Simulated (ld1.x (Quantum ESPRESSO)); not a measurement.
# An ultrasoft potential for Cm, from input to tests

Aim: build the potential from the settings below, then test how well it stands in for the atom: other configurations, scattering, ghost states and the plane-wave cutoff that it needs.

Method: ld1.x (Quantum ESPRESSO) 7.5, PBE, scalar-relativistic.

## 1. Settings

The settings as typed:

```
element                 : curium (Cm, Z = 96)
type                    : ultrasoft
frozen core             : [Xe] 4f14 5d10
valence charge          : 18
reference configuration : 5f7 6s2 6p6 6d1 7s1.75 7p0.25
partial waves           : 6s (bound): rcut 1.90, rcutus 2.20 bohr; 7s (bound): rcut 1.90, rcutus 2.20 bohr; 6p (bound): rcut 2.75, rcutus 2.95 bohr; 7p (bound): rcut 2.75, rcutus 2.95 bohr; 6d (bound): rcut 3.70, rcutus 3.92 bohr; 6d channel at 2.8 Ry: rcut 3.70, rcutus 3.92 bohr; 5f (bound): rcut 1.30, rcutus 1.45 bohr; 5f channel at 0.05 Ry: rcut 1.30, rcutus 1.45 bohr
local potential         : all-electron potential smoothed inside 3.15 bohr (lloc = -2)
core correction         : not asked for
augmentation charge     : PSQ, radius 1.20 bohr
```

## 2. Generating the potential

Cm.in

```
 &input
   title='Cm', zed=96., rel=1, dft='PBE', iswitch=3,
   config='[Rn] 5f7 6d1 7s1.75 7p0.25',
   nld=4, rlderiv=4.25, eminld=-6.0, emaxld=5.0, deld=0.02
 /
 &inputp
   pseudotype=3, tm=.true., lloc=-2, rcloc=3.15,
   nlcc=.false.,
   which_augfun='PSQ', rmatch_augfun=1.20,
   file_pseudopw='Cm.UPF', file_wfcaegen='ae.wfc', file_wfcncgen='nc.wfc', file_beta='beta', file_chi='chi', file_wfcusgen='us.wfc'
 /
8
6S  1  0   2.00   0.00  1.90  2.20  0.0
7S  2  0   1.75   0.00  1.90  2.20  0.0
6P  2  1   6.00   0.00  2.75  2.95  0.0
7P  3  1   0.25   0.00  2.75  2.95  0.0
6D  3  2   1.00   0.00  3.70  3.92  0.0
6D  3  2   0.00   2.80  3.70  3.92  0.0
5F  4  3   7.00   0.00  1.30  1.45  0.0
5F  4  3   0.00   0.05  1.30  1.45  0.0
 &test
   configts(1)='5f7 6s2 6p6 6d1 7s1.75 7p0.25'
 /
```

Command:

```
$ ld1.x < Cm.in > Cm.out
```

Output in Cm.out (without the banner and most projector matrices):

```text
     Program LD1 v.7.5
     --------------------------- All-electron run ----------------------------

     Cm
     scalar relativistic calculation

     atomic number is 96.00
     dft =PBE   lsd =0 sic =0 latt =0  beta=0.20 tr2=1.0E-14
     Exchange-correlation= PBE
                           (   1   4   3   4   0   0   0)
     mesh =1295 r(mesh) = 100.54967 a.u. xmin = -7.00 dx = 0.01250
     1 Ry =  13.60569312 eV, c = 137.03599908

     n l     nl                  e(Ry)          e(Ha)          e(eV)
     1 0     1S 1( 2.00)     -9480.3154     -4740.1577   -128986.2619
     2 0     2S 1( 2.00)     -1802.2217      -901.1108    -24520.4748
     2 1     2P 1( 6.00)     -1471.8036      -735.9018    -20024.9076
     3 0     3S 1( 2.00)      -461.4681      -230.7341     -6278.5936
     3 1     3P 1( 6.00)      -370.7649      -185.3825     -5044.5140
     4 0     4S 1( 2.00)      -120.7401       -60.3701     -1642.7528
     4 1     4P 1( 6.00)       -91.1936       -45.5968     -1240.7520
     3 2     3D 1(10.00)      -297.6955      -148.8477     -4050.3534
     5 0     5S 1( 2.00)       -27.5422       -13.7711      -374.7311
     5 1     5P 1( 6.00)       -18.2203        -9.1102      -247.9001
     4 2     4D 1(10.00)       -63.4029       -31.7015      -862.6405
     6 0     6S 1( 2.00)        -4.1502        -2.0751       -56.4668
     5 2     5D 1(10.00)        -8.9266        -4.4633      -121.4519
     4 3     4F 1(14.00)       -34.5974       -17.2987      -470.7217
     6 1     6P 1( 6.00)        -1.9375        -0.9688       -26.3612
     5 3     5F 1( 7.00)        -0.5298        -0.2649        -7.2084
     6 2     6D 1( 1.00)        -0.1706        -0.0853        -2.3210
     7 0     7S 1( 1.75)        -0.3518        -0.1759        -4.7866
     7 1     7P 1( 0.25)        -0.0960        -0.0480        -1.3063

     final scf error:  4.2E-15 reached in  28 iterations

     Etot =  -62451.254293 Ry,  -31225.627146 Ha, -849692.601055 eV

     Ekin =   75031.772678 Ry,   37515.886339 Ha, 1020859.273527 eV
     Encl = -159524.236604 Ry,  -79762.118302 Ha,-2170437.808918 eV
     Eh   =   23061.182321 Ry,   11530.591160 Ha,  313763.369713 eV
     Exc  =   -1019.972687 Ry,    -509.986344 Ha,  -13877.435377 eV

     normalization and overlap integrals

     s(1S/1S) =  1.000000  <r> =   0.0128  <r2> =    0.0002  r(max) =   0.0075
     s(2S/2S) =  1.000000  <r> =   0.0536  <r2> =    0.0034  r(max) =   0.0450
     s(2P/2P) =  1.000000  <r> =   0.0506  <r2> =    0.0031  r(max) =   0.0392
     s(3S/3S) =  1.000000  <r> =   0.1385  <r2> =    0.0220  r(max) =   0.1285
     s(3P/3P) =  1.000000  <r> =   0.1439  <r2> =    0.0240  r(max) =   0.1318
     s(4S/4S) =  1.000000  <r> =   0.2986  <r2> =    0.1006  r(max) =   0.2860
     s(4P/4P) =  1.000000  <r> =   0.3237  <r2> =    0.1189  r(max) =   0.3082
     s(3D/3D) =  1.000000  <r> =   0.1312  <r2> =    0.0201  r(max) =   0.1079
     s(5S/5S) =  1.000000  <r> =   0.6128  <r2> =    0.4196  r(max) =   0.5831
     s(5P/5P) =  1.000000  <r> =   0.6923  <r2> =    0.5377  r(max) =   0.6526
     s(4D/4D) =  1.000000  <r> =   0.3351  <r2> =    0.1291  r(max) =   0.3082
     s(6S/6S) =  1.000000  <r> =   1.3433  <r2> =    2.0161  r(max) =   1.2345
     s(5D/5D) =  1.000000  <r> =   0.8043  <r2> =    0.7343  r(max) =   0.7303
     s(4F/4F) =  1.000000  <r> =   0.3275  <r2> =    0.1250  r(max) =   0.2653
     s(6P/6P) =  1.000000  <r> =   1.6810  <r2> =    3.1858  r(max) =   1.4891
     s(5F/5F) =  1.000000  <r> =   1.2294  <r2> =    1.8700  r(max) =   0.9145
     s(6D/6D) =  1.000000  <r> =   3.1537  <r2> =   12.1536  r(max) =   2.2494
     s(7S/7S) =  1.000000  <r> =   3.8009  <r2> =   16.3842  r(max) =   3.2322
     s(7P/7P) =  1.000000  <r> =   5.9354  <r2> =   40.7844  r(max) =   4.7619

     ------------------------ End of All-electron run ------------------------

     --------------------- Generating US pseudopotential ---------------------

      Generating local potential from pseudized AE potential:
      Matching radius rcloc =   3.1500
      Enforcing V''(0)=0 (lloc=-2)

      Local pseudo, rcloc= 3.113 Estimated cut-off energy=     3.43 Ry
      Wfc-us  6S rcutus= 2.194  Estimated cut-off energy=    11.68 Ry
      Wfc-us  7S rcutus= 2.194  Estimated cut-off energy=    23.42 Ry
      Wfc-us  6P rcutus= 2.961  Estimated cut-off energy=    10.00 Ry
      Wfc-us  7P rcutus= 2.961  Estimated cut-off energy=    18.64 Ry
      Wfc-us  6D rcutus= 3.899  Estimated cut-off energy=     7.64 Ry
      Wfc-us  6D rcutus= 3.899  Estimated cut-off energy=    10.12 Ry
      Wfc-us  5F rcutus= 1.434  Estimated cut-off energy=    76.73 Ry
      Wfc-us  5F rcutus= 1.434  Estimated cut-off energy=    79.71 Ry

     Q pseudized with Bessel functions
     Expected ecutrho=     428.2561 due to l1=  2   l2=  3

     ------------------- End of pseudopotential generation -------------------

     [... the all-electron block is printed once more ...]


     Computing logarithmic derivative in   4.22881
     Computing logarithmic derivative in   4.22881
     Computing the partial wave expansion
     R is outside the sphere for l=    0 j= 0.00
     R is outside the sphere for l=    0 j= 0.00
     R is outside the sphere for l=    1 j= 0.00
     R is outside the sphere for l=    1 j= 0.00
     R is outside the sphere for l=    2 j= 0.00
     R is outside the sphere for l=    2 j= 0.00
     R is outside the sphere for l=    3 j= 0.00
     R is outside the sphere for l=    3 j= 0.00

     ---------------------- Testing the pseudopotential ----------------------

     Cm
     scalar relativistic calculation

     atomic number is 96.00   valence charge is 18.00
     dft =PBE   lsd =0 sic =0 latt =0  beta=0.20 tr2=1.0E-14
     mesh =1295 r(mesh) = 100.54967 xmin = -7.00 dx = 0.01250

     n l     nl             e AE (Ry)        e PS (Ry)    De AE-PS (Ry)
     4 3     5F   1( 7.00)       -0.52981       -0.52977       -0.00004
     1 0     6S   1( 2.00)       -4.15023       -4.15020       -0.00003
     2 1     6P   1( 6.00)       -1.93752       -1.93749       -0.00003
     3 2     6D   1( 1.00)       -0.17059       -0.17058       -0.00001
     2 0     7S   1( 1.75)       -0.35181       -0.35180       -0.00000
     3 1     7P   1( 0.25)       -0.09601       -0.09601       -0.00000

     eps = 3.4E-16  iter =  6

     Etot =  -62451.254293 Ry,  -31225.627146 Ha, -849692.601055 eV
     Etotps =  -191.392231 Ry,     -95.696115 Ha,   -2604.023955 eV

     Ekin =      78.914899 Ry,      39.457450 Ha,    1073.691901 eV
     Encl =    -353.056489 Ry,    -176.528245 Ha,   -4803.578250 eV
     Ehrt =     172.891077 Ry,      86.445539 Ha,    2352.302939 eV
     Ecxc =     -19.667545 Ry,      -9.833773 Ha,    -267.590585 eV
     Epseu=     -70.474172 Ry,     -35.237086 Ha,    -958.849959 eV

     ---------------------- End of pseudopotential test ----------------------
```

It took 3.2 s on 1 thread of Neoverse-V1, shared host. (Generation and the later configuration tests together.)

Partial waves on a coarse radial grid (AE all-electron, PS pseudo):

```tsv
r (bohr)	5f AE	5f PS
0.196	-0.4881	0.0070
0.392	-0.0325	0.0923
0.588	0.6294	0.3353
0.784	0.9292	0.6600
0.980	0.9647	0.8730
1.176	0.8831	0.8777
1.372	0.7651	0.7653
1.568	0.6453	0.6453
1.764	0.5372	0.5372
1.960	0.4444	0.4444
2.156	0.3670	0.3670
2.352	0.3032	0.3032
2.548	0.2509	0.2509
2.744	0.2083	0.2083
2.940	0.1734	0.1734
3.136	0.1449	0.1449
3.332	0.1214	0.1214
3.528	0.1020	0.1020
3.724	0.0860	0.0860
3.920	0.0726	0.0726
4.116	0.0614	0.0614
4.312	0.0520	0.0520
4.508	0.0441	0.0441
4.704	0.0375	0.0375
4.900	0.0319	0.0319
5.096	0.0271	0.0271
```

(Continued in part 2 of 2.)
